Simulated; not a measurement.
# C₇H₅N+ (doublet): geometry at several levels

Aim: geometry at several levels, for C₇H₅N+ (doublet), with the cost of each level. Charge +1. Spin multiplicity 2.

Method: the levels named in each step.

### Step 1. Starting point

Bond lengths: N1–C2 1.143 Å, C2–C3 1.415 Å, C3–C4 1.404 Å, C4–C5 1.388 Å, C5–C6 1.395 Å, C6–C7 1.395 Å, C3–C8 1.404 Å, C7–C8 1.388 Å, C4–H9 1.081 Å, C5–H10 1.082 Å, C6–H11 1.083 Å, C7–H12 1.082 Å, C8–H13 1.081 Å. Angles (14 of 19 angles, heavy atoms first): N1–C2–C3 179.8°, C2–C3–C4 119.5°, C2–C3–C8 119.4°, C4–C3–C8 121.1°, C3–C4–C5 119.0°, C4–C5–C6 120.1°, C5–C6–C7 120.7°, C6–C7–C8 120.1°, C3–C8–C7 119.0°, C3–C4–H9 120.3°, C5–C4–H9 120.7°, C4–C5–H10 119.5°, C6–C5–H10 120.4°, C5–C6–H11 119.6°.

As a file:

```xyz
13

N     3.0846    0.1370   -0.3201
C     1.9495    0.0864   -0.1985
C     0.5440    0.0242   -0.0517
C    -0.1955    1.2153    0.0281
C    -1.5740    1.1431    0.1706
C    -2.2083   -0.0980    0.2215
C    -1.4696   -1.2782    0.1403
C    -0.0898   -1.2279    0.0010
H     0.3061    2.1723   -0.0168
H    -2.1508    2.0558    0.2399
H    -3.2853   -0.1454    0.3248
H    -1.9662   -2.2386    0.1807
H     0.4924   -2.1369   -0.0648
```

### Step 2. A rough first relaxation, PBE-D4/def2-SVP

This run stands in another session on the same molecule. It ended at:

```xyz
13

N     3.1365    0.1392   -0.3203
C     1.9583    0.0869   -0.1991
C     0.5570    0.0247   -0.0569
C    -0.2029    1.2511    0.0299
C    -1.5768    1.1783    0.1688
C    -2.2164   -0.0983    0.2243
C    -1.4694   -1.3134    0.1387
C    -0.0945   -1.2643   -0.0009
H     0.3212    2.2174   -0.0157
H    -2.1817    2.0947    0.2372
H    -3.3120   -0.1469    0.3356
H    -1.9931   -2.2799    0.1838
H     0.5107   -2.1804   -0.0704
```

### Step 3. Relaxation, HF/STO-3G

input.yaml reads:

```yaml
crystal:
  periodic: [false, false, false]
  atoms:
    - { symbol: "N", position_ang: [3.13654159, 0.13924868, -0.32026001] }
    - { symbol: C, position_ang: [1.95834049, 0.08692761, -0.19909946] }
    - { symbol: C, position_ang: [0.55702774, 0.02474461, -0.05687979] }
    - { symbol: C, position_ang: [-0.20289587, 1.25110543, 0.02992838] }
    - { symbol: C, position_ang: [-1.57680791, 1.17826438, 0.16881563] }
    - { symbol: C, position_ang: [-2.21637162, -0.09834117, 0.22429305] }
    - { symbol: C, position_ang: [-1.46938648, -1.31340165, 0.13866706] }
    - { symbol: C, position_ang: [-0.09448445, -1.26425702, -0.00085611] }
    - { symbol: H, position_ang: [0.32117428, 2.21739685, -0.01569203] }
    - { symbol: H, position_ang: [-2.1816889, 2.09467596, 0.23720118] }
    - { symbol: H, position_ang: [-3.31197028, -0.14691918, 0.3356161] }
    - { symbol: H, position_ang: [-1.99307365, -2.27987765, 0.18376059] }
    - { symbol: H, position_ang: [0.51070507, -2.18042686, -0.07038459] }
magnetization:
  spin_polarized: true
  initial_magnetization: 1
total_charge: 1
basis:
  gaussian: { orbitals: STO-3G }
hamiltonian:
  xc: hf
relax:
  f_tol: 0.004
  max_steps: 150
```

The run is started by

```
> dft run input.yaml --threads 4 --pin off --max-ram 10240MiB --backend cpu --events-out ev --progress --plain --runs-dir out
```

Log (excerpt; [...] marks lines left out):

```text
Warning: RAYON_NUM_THREADS=4 ignored (pool sized by the plan → 4); use --threads N
[...]
Functional definition: HF
[...]
706 factors; integrals over basis functions are off by at most 1.5e-5 eV
[...]
mean field -8658.79447571 eV, -318.2048278407 hartree, gradient 7.4e-6 eV, S^2 1.439377; 8 other end points of the search recorded, 0 dependent functions left out
[...]
reference -8658.79447571 eV, -318.2048278407 hartree; 27, 26 occupied and 18, 19 virtual orbitals, 706 factors
relax step   1: F+E_penalty+E_count = -8658.79447571 eV  Δ(F+E_penalty+E_count) = +0.000e0 eV  max|allowed force component| = 2.370e0 eV/Å  Δτ_max = 0.0000 Å  (798 SCF iters, accepted)
[...]
relax step   5: F+E_penalty+E_count = -8658.89914649 eV  Δ(F+E_penalty+E_count) = -5.607e-6 eV  max|allowed force component| = 3.508e-2 eV/Å  Δτ_max = 0.0034 Å  (130 SCF iters, accepted)
[...]
relax step   6: F+E_penalty+E_count = -8658.89920791 eV  Δ(F+E_penalty+E_count) = -6.142e-5 eV  max|allowed force component| = 3.964e-3 eV/Å  Δτ_max = 0.0019 Å  (131 SCF iters, accepted)
706 factors; integrals over basis functions are off by at most 1.5e-5 eV
[...]
mean field -8658.89920791 eV, -318.2086766779 hartree, gradient 2.7e-5 eV, S^2 1.582751; 6 other end points of the search recorded, 0 dependent functions left out
[...]
reference -8658.89920791 eV, -318.2086766779 hartree; 27, 26 occupied and 18, 19 virtual orbitals, 706 factors
Total energy: -8658.89920791 eV, -318.2086766779 hartree
Atom 0 at     3.191388     0.141608    -0.325499 Å, force    -0.002679    -0.000139     0.001074 eV/Å
Atom 1 at     1.973452     0.087571    -0.201000 Å, force     0.002135     0.000152    -0.001521 eV/Å
Atom 2 at     0.563438     0.025039    -0.057780 Å, force     0.001901    -0.000053    -0.000171 eV/Å
Atom 3 at    -0.216866     1.250668     0.031242 Å, force    -0.003964     0.002466     0.000769 eV/Å
Atom 4 at    -1.575045     1.192759     0.169019 Å, force    -0.000600    -0.002989    -0.000704 eV/Å
Atom 5 at    -2.222509    -0.098600     0.224630 Å, force     0.001654     0.000227     0.002598 eV/Å
Atom 6 at    -1.466360    -1.327650     0.138159 Å, force    -0.000961     0.002711    -0.001647 eV/Å
Atom 7 at    -0.108393    -1.265029     0.000464 Å, force    -0.003626    -0.002923    -0.000789 eV/Å
Atom 8 at     0.301415     2.206634    -0.014042 Å, force     0.001629    -0.000471     0.000132 eV/Å
Atom 9 at    -2.183963     2.090048     0.238072 Å, force     0.001152     0.000248    -0.000255 eV/Å
Atom 10 at    -3.313925    -0.147017     0.335417 Å, force     0.000543     0.000010    -0.000810 eV/Å
Atom 11 at    -1.995715    -2.275452     0.184332 Å, force     0.001299    -0.000024     0.000408 eV/Å
Atom 12 at     0.490193    -2.171439    -0.067904 Å, force     0.001518     0.000785     0.000916 eV/Å
Dipole moment:    -1.288102    -0.057194     0.130883 e Å
```

It took 8.6 s on 4 threads of Arm Neoverse V1, shared host; peak memory 0.14 GiB.

The steps of the relaxation:

```csv
step,energy from step 1 (eV),largest force component (eV/Å)
1,0.0000,2.3695
2,-0.0944,0.8943
3,-0.1041,0.2608
4,-0.1047,0.0297
5,-0.1047,0.0351
6,-0.1047,0.0040
```

Step 1 is the start.

Before: Bond lengths: N1–C2 1.186 Å, C2–C3 1.410 Å, C3–C4 1.445 Å, C4–C5 1.383 Å, C5–C6 1.429 Å, C6–C7 1.429 Å, C3–C8 1.445 Å, C7–C8 1.383 Å, C4–H9 1.100 Å, C5–H10 1.100 Å, C6–H11 1.102 Å, C7–H12 1.100 Å, C8–H13 1.100 Å. Angles (14 of 19 angles, heavy atoms first): N1–C2–C3 179.9°, C2–C3–C4 119.4°, C2–C3–C8 119.4°, C4–C3–C8 121.2°, C3–C4–C5 118.9°, C4–C5–C6 119.7°, C5–C6–C7 121.6°, C6–C7–C8 119.7°, C3–C8–C7 118.9°, C3–C4–H9 119.5°, C5–C4–H9 121.6°, C4–C5–H10 120.6°, C6–C5–H10 119.7°, C5–C6–H11 119.2°.

After: Bond lengths: N1–C2 1.225 Å, C2–C3 1.419 Å, C3–C4 1.456 Å, C4–C5 1.366 Å, C5–C6 1.446 Å, C6–C7 1.446 Å, C3–C8 1.456 Å, C7–C8 1.366 Å, C4–H9 1.088 Å, C5–H10 1.087 Å, C6–H11 1.098 Å, C7–H12 1.087 Å, C8–H13 1.088 Å. Angles (14 of 19 angles, heavy atoms first): N1–C2–C3 180.0°, C2–C3–C4 120.1°, C2–C3–C8 120.1°, C4–C3–C8 119.8°, C3–C4–C5 120.2°, C4–C5–C6 119.1°, C5–C6–C7 121.5°, C6–C7–C8 119.1°, C3–C8–C7 120.2°, C3–C4–H9 118.8°, C5–C4–H9 121.0°, C4–C5–H10 121.9°, C6–C5–H10 119.0°, C5–C6–H11 119.2°.

### Step 4. Relaxation, HF/6-31G*

Changes to input.yaml since step 3:

```diff
@@ -21,3 +21,3 @@
 basis:
-  gaussian: { orbitals: STO-3G }
+  gaussian: { orbitals: "6-31G*" }
 hamiltonian:
```

The run is started by

```
> dft run input.yaml --threads 4 --pin off --max-ram 10240MiB --backend cpu --events-out ev --progress --plain --runs-dir out
```

Log (excerpt; [...] marks lines left out):

```text
Warning: RAYON_NUM_THREADS=4 ignored (pool sized by the plan → 4); use --threads N
[...]
[... 1 set-up line as earlier in the session ...]
[...]
1475 factors; integrals over basis functions are off by at most 4.5e-4 eV
[...]
mean field -8765.59785707 eV, -322.1297797117 hartree, gradient 7.6e-6 eV, S^2 1.099197; 3 other end points of the search recorded, 0 dependent functions left out
[...]
reference -8765.59785707 eV, -322.1297797117 hartree; 27, 26 occupied and 103, 104 virtual orbitals, 1475 factors
relax step   1: F+E_penalty+E_count = -8765.59785707 eV  Δ(F+E_penalty+E_count) = +0.000e0 eV  max|allowed force component| = 2.503e0 eV/Å  Δτ_max = 0.0000 Å  (313 SCF iters, accepted)
[...]
relax step   5: F+E_penalty+E_count = -8765.76483432 eV  Δ(F+E_penalty+E_count) = -2.105e-5 eV  max|allowed force component| = 1.364e-2 eV/Å  Δτ_max = 0.0014 Å  (129 SCF iters, accepted)
[...]
Atom 3 at    -0.214739     1.241985     0.030955 Å, force     0.000711    -0.001425    -0.000362 eV/Å
Atom 4 at    -1.560706     1.176027     0.167436 Å, force     0.000396    -0.000172     0.000159 eV/Å
Atom 5 at    -2.193429    -0.097338     0.221759 Å, force    -0.001245     0.000285     0.000496 eV/Å
Atom 6 at    -1.453564    -1.309737     0.136885 Å, force     0.000442    -0.000005     0.000118 eV/Å
Atom 7 at    -0.107073    -1.256162     0.000257 Å, force     0.000825     0.001471    -0.000226 eV/Å
Atom 8 at     0.304266     2.180524    -0.014561 Å, force     0.000066    -0.000193     0.000305 eV/Å
Atom 9 at    -2.156970     2.065609     0.235176 Å, force     0.000061     0.000392    -0.000155 eV/Å
Atom 10 at    -3.261853    -0.144745     0.330136 Å, force     0.000075     0.000231    -0.000079 eV/Å
Atom 11 at    -1.970964    -2.248737     0.182141 Å, force     0.000307    -0.000492    -0.000159 eV/Å
Atom 12 at     0.490771    -2.145120    -0.067699 Å, force     0.000254    -0.000045     0.000210 eV/Å
Dipole moment:    -1.228182    -0.054471     0.124784 e Å
```

Wall time 42 s (4 threads of Arm Neoverse V1, shared host); peak memory 0.42 GiB.

Step by step:

| step | E - E(step 1) (eV) | largest force component (eV/Å) |
| --- | --- | --- |
| 1 | 0.0000 | 2.5028 |
| 2 | -0.1603 | 0.6552 |
| 3 | -0.1668 | 0.0767 |
| 4 | -0.1670 | 0.0210 |
| 5 | -0.1670 | 0.0136 |
| 6 | -0.1670 | 0.0015 |

Step 1 is the start.

Before: Bond lengths: N1–C2 1.186 Å, C2–C3 1.410 Å, C3–C4 1.445 Å, C4–C5 1.383 Å, C5–C6 1.429 Å, C6–C7 1.429 Å, C3–C8 1.445 Å, C7–C8 1.383 Å, C4–H9 1.100 Å, C5–H10 1.100 Å, C6–H11 1.102 Å, C7–H12 1.100 Å, C8–H13 1.100 Å. Angles (14 of 19 angles, heavy atoms first): N1–C2–C3 179.9°, C2–C3–C4 119.4°, C2–C3–C8 119.4°, C4–C3–C8 121.2°, C3–C4–C5 118.9°, C4–C5–C6 119.7°, C5–C6–C7 121.6°, C6–C7–C8 119.7°, C3–C8–C7 118.9°, C3–C4–H9 119.5°, C5–C4–H9 121.6°, C4–C5–H10 120.6°, C6–C5–H10 119.7°, C5–C6–H11 119.2°.

After: Bond lengths: N1–C2 1.156 Å, C2–C3 1.407 Å, C3–C4 1.435 Å, C4–C5 1.354 Å, C5–C6 1.423 Å, C6–C7 1.423 Å, C3–C8 1.435 Å, C7–C8 1.354 Å, C4–H9 1.073 Å, C5–H10 1.073 Å, C6–H11 1.075 Å, C7–H12 1.073 Å, C8–H13 1.073 Å. Angles (14 of 19 angles, heavy atoms first): N1–C2–C3 180.0°, C2–C3–C4 119.4°, C2–C3–C8 119.4°, C4–C3–C8 121.2°, C3–C4–C5 119.1°, C4–C5–C6 119.3°, C5–C6–C7 121.9°, C6–C7–C8 119.3°, C3–C8–C7 119.1°, C3–C4–H9 119.1°, C5–C4–H9 121.8°, C4–C5–H10 121.2°, C6–C5–H10 119.5°, C5–C6–H11 119.0°.

### Step 5. Relaxation, LDA/def2-SVP

Changes to input.yaml since step 4:

```diff
@@ -21,5 +21,5 @@
 basis:
-  gaussian: { orbitals: "6-31G*" }
+  gaussian: { orbitals: def2-SVP }
 hamiltonian:
-  xc: hf
+  xc: lda
 relax:
```

The run is started by

```
> dft run input.yaml --threads 4 --pin off --max-ram 10240MiB --backend cpu --events-out ev --progress --plain --runs-dir out
```

Log (excerpt; [...] marks lines left out):

```text
Warning: RAYON_NUM_THREADS=4 ignored (pool sized by the plan → 4); use --threads N
[...]
Functional definition: SPW92
[...]
1568 factors; their error is unknown
[...]
mean field -8734.11016779 eV, -320.9726284738 hartree, gradient 3.2e-5 eV, S^2 0.753754; 5 other end points of the search recorded, 0 dependent functions left out
[...]
reference -8734.11020093 eV, -320.9726296916 hartree; 27, 26 occupied and 110, 111 virtual orbitals, 1568 factors
relax step   1: F+E_penalty+E_count = -8734.11016779 eV  Δ(F+E_penalty+E_count) = +0.000e0 eV  max|allowed force component| = 6.781e-1 eV/Å  Δτ_max = 0.0000 Å  (127 SCF iters, accepted)
[...]
relax step   3: F+E_penalty+E_count = -8734.13312148 eV  Δ(F+E_penalty+E_count) = -1.513e-3 eV  max|allowed force component| = 1.332e-2 eV/Å  Δτ_max = 0.0061 Å  (43 SCF iters, accepted)
[...]
Atom 3 at    -0.203614     1.242445     0.029782 Å, force    -0.000807     0.002006     0.001309 eV/Å
Atom 4 at    -1.568740     1.170300     0.168134 Å, force    -0.002882     0.000829    -0.000986 eV/Å
Atom 5 at    -2.201358    -0.097648     0.222226 Å, force     0.003692     0.000299     0.002424 eV/Å
Atom 6 at    -1.462044    -1.304723     0.137540 Å, force    -0.002457    -0.001196     0.001076 eV/Å
Atom 7 at    -0.095913    -1.255680    -0.001016 Å, force    -0.000499    -0.001978     0.001124 eV/Å
Atom 8 at     0.326616     2.209757    -0.016347 Å, force     0.001236    -0.000770    -0.000237 eV/Å
Atom 9 at    -2.175337     2.089938     0.237340 Å, force     0.000209    -0.000159    -0.000333 eV/Å
Atom 10 at    -3.300827    -0.146421     0.334109 Å, force    -0.000227    -0.000027    -0.000904 eV/Å
Atom 11 at    -1.987118    -2.274587     0.183867 Å, force     0.000071     0.000223    -0.001338 eV/Å
Atom 12 at     0.515577    -2.172335    -0.070208 Å, force     0.001118     0.000873    -0.000323 eV/Å
Dipole moment:    -0.891567    -0.039563     0.090930 e Å
```

Run time: 10 s. Hardware: 4 threads of Arm Neoverse V1, shared host; peak memory 0.27 GiB.

Step by step:

```
step  E - E(step 1) (eV)  largest force component (eV/Å)
   1              0.0000                          0.6781
   2             -0.0214                          0.1845
   3             -0.0230                          0.0133
   4             -0.0230                          0.0037
```

Step 1 is the start.

Before: Bond lengths: N1–C2 1.186 Å, C2–C3 1.410 Å, C3–C4 1.445 Å, C4–C5 1.383 Å, C5–C6 1.429 Å, C6–C7 1.429 Å, C3–C8 1.445 Å, C7–C8 1.383 Å, C4–H9 1.100 Å, C5–H10 1.100 Å, C6–H11 1.102 Å, C7–H12 1.100 Å, C8–H13 1.100 Å. Angles (14 of 19 angles, heavy atoms first): N1–C2–C3 179.9°, C2–C3–C4 119.4°, C2–C3–C8 119.4°, C4–C3–C8 121.2°, C3–C4–C5 118.9°, C4–C5–C6 119.7°, C5–C6–C7 121.6°, C6–C7–C8 119.7°, C3–C8–C7 118.9°, C3–C4–H9 119.5°, C5–C4–H9 121.6°, C4–C5–H10 120.6°, C6–C5–H10 119.7°, C5–C6–H11 119.2°.

After: Bond lengths: N1–C2 1.179 Å, C2–C3 1.398 Å, C3–C4 1.433 Å, C4–C5 1.374 Å, C5–C6 1.418 Å, C6–C7 1.418 Å, C3–C8 1.433 Å, C7–C8 1.374 Å, C4–H9 1.104 Å, C5–H10 1.104 Å, C6–H11 1.106 Å, C7–H12 1.104 Å, C8–H13 1.104 Å. Angles (14 of 19 angles, heavy atoms first): N1–C2–C3 180.0°, C2–C3–C4 119.2°, C2–C3–C8 119.2°, C4–C3–C8 121.5°, C3–C4–C5 118.8°, C4–C5–C6 119.6°, C5–C6–C7 121.8°, C6–C7–C8 119.6°, C3–C8–C7 118.8°, C3–C4–H9 119.4°, C5–C4–H9 121.8°, C4–C5–H10 120.6°, C6–C5–H10 119.8°, C5–C6–H11 119.1°.

### Step 6. Relaxation, PBE-D4/def2-SVP

Changes to input.yaml since step 5:

```diff
@@ -23,3 +23,4 @@
 hamiltonian:
-  xc: lda
+  xc: pbe
+  dispersion: d4
 relax:
```

The run is started by

```
> dft run input.yaml --threads 4 --pin off --max-ram 10240MiB --backend cpu --events-out ev --progress --plain --runs-dir out
```

Log (excerpt; [...] marks lines left out):

```text
Warning: RAYON_NUM_THREADS=4 ignored (pool sized by the plan → 4); use --threads N
[...]
Functional definition: PBE
[...]
1568 factors; their error is unknown
[...]
mean field -8803.01185814 eV, -323.5047188910 hartree, gradient 3.3e-5 eV, S^2 0.757923; 5 other end points of the search recorded, 0 dependent functions left out
[...]
reference -8803.01189349 eV, -323.5047201901 hartree; 27, 26 occupied and 110, 111 virtual orbitals, 1568 factors
relax step   1: F+E_penalty+E_count = -8803.33850497 eV  Δ(F+E_penalty+E_count) = +0.000e0 eV  max|allowed force component| = 2.327e-2 eV/Å  Δτ_max = 0.0000 Å  (129 SCF iters, accepted)
[...]
relax step   2: F+E_penalty+E_count = -8803.33858111 eV  Δ(F+E_penalty+E_count) = -7.613e-5 eV  max|allowed force component| = 8.796e-3 eV/Å  Δτ_max = 0.0016 Å  (34 SCF iters, accepted)
[...]
Atom 3 at    -0.203155     1.251716     0.030024 Å, force    -0.002124     0.000359    -0.000844 eV/Å
Atom 4 at    -1.576836     1.178928     0.169184 Å, force     0.000250    -0.000347     0.001506 eV/Å
Atom 5 at    -2.215611    -0.098289     0.224388 Å, force    -0.000240     0.000247    -0.002953 eV/Å
Atom 6 at    -1.469306    -1.314040     0.138922 Å, force    -0.000044     0.000108    -0.002219 eV/Å
Atom 7 at    -0.094608    -1.264883    -0.000547 Å, force    -0.002136    -0.000293    -0.002489 eV/Å
Atom 8 at     0.323727     2.216170    -0.016302 Å, force     0.000554     0.000592     0.000194 eV/Å
Atom 9 at    -2.181516     2.095500     0.237625 Å, force    -0.000698    -0.000602     0.000386 eV/Å
Atom 10 at    -3.311323    -0.146882     0.334768 Å, force     0.000105    -0.000047     0.001192 eV/Å
Atom 11 at    -1.992845    -2.280659     0.183463 Å, force    -0.000549     0.000569     0.002491 eV/Å
Atom 12 at     0.513251    -2.178971    -0.070356 Å, force     0.000659    -0.000549     0.001145 eV/Å
Dipole moment:    -0.891405    -0.039548     0.090495 e Å
```

Run time: 17 s. Hardware: 4 threads of Arm Neoverse V1, shared host; peak memory 0.27 GiB.

Step by step:

```
step  energy from step 1 (eV)  largest force component (eV/Å)
   1                   0.0000                          0.0233
   2                  -0.0001                          0.0088
   3                  -0.0001                          0.0030
```

Step 1 is the start.

Before: Bond lengths: N1–C2 1.186 Å, C2–C3 1.410 Å, C3–C4 1.445 Å, C4–C5 1.383 Å, C5–C6 1.429 Å, C6–C7 1.429 Å, C3–C8 1.445 Å, C7–C8 1.383 Å, C4–H9 1.100 Å, C5–H10 1.100 Å, C6–H11 1.102 Å, C7–H12 1.100 Å, C8–H13 1.100 Å. Angles (14 of 19 angles, heavy atoms first): N1–C2–C3 179.9°, C2–C3–C4 119.4°, C2–C3–C8 119.4°, C4–C3–C8 121.2°, C3–C4–C5 118.9°, C4–C5–C6 119.7°, C5–C6–C7 121.6°, C6–C7–C8 119.7°, C3–C8–C7 118.9°, C3–C4–H9 119.5°, C5–C4–H9 121.6°, C4–C5–H10 120.6°, C6–C5–H10 119.7°, C5–C6–H11 119.2°.

After: Bond lengths: N1–C2 1.186 Å, C2–C3 1.410 Å, C3–C4 1.445 Å, C4–C5 1.383 Å, C5–C6 1.429 Å, C6–C7 1.429 Å, C3–C8 1.445 Å, C7–C8 1.383 Å, C4–H9 1.100 Å, C5–H10 1.100 Å, C6–H11 1.102 Å, C7–H12 1.100 Å, C8–H13 1.100 Å. Angles (14 of 19 angles, heavy atoms first): N1–C2–C3 180.0°, C2–C3–C4 119.3°, C2–C3–C8 119.3°, C4–C3–C8 121.3°, C3–C4–C5 118.9°, C4–C5–C6 119.7°, C5–C6–C7 121.6°, C6–C7–C8 119.7°, C3–C8–C7 118.9°, C3–C4–H9 119.4°, C5–C4–H9 121.8°, C4–C5–H10 120.6°, C6–C5–H10 119.8°, C5–C6–H11 119.2°.

### Step 7. Geometries side by side

```
          level  N1–C2 (Å)  C2–C3 (Å)  C3–C4 (Å)  rotational constants (MHz)  CPU time
      HF/STO-3G     1.2255     1.4186     1.4557      5289.7, 1518.6, 1179.9      30 s
      HF/6-31G*     1.1556     1.4070     1.4348      5404.3, 1588.3, 1227.5   2.7 min
   LDA/def2-SVP     1.1795     1.3984     1.4329        5395.8, 1571.5, 1217      38 s
PBE-D4/def2-SVP     1.1855     1.4097     1.4450      5327.4, 1548.2, 1199.6      63 s
```

Constants are for the commonest isotopes at the equilibrium geometry; times are CPU times of the relaxations.

### Step 8. Summary of results

```
                quantity    value
N1–C2 at PBE-D4/def2-SVP  1.186 Å
C2–C3 at PBE-D4/def2-SVP  1.410 Å
C3–C4 at PBE-D4/def2-SVP  1.445 Å
```

**Reading.** The N–C distance spreads over 0.070 Å, from HF/6-31G* (shortest) to HF/STO-3G. <S²> exceeds the pure value by up to 0.83: some mean fields break spin symmetry, which blurs their results.
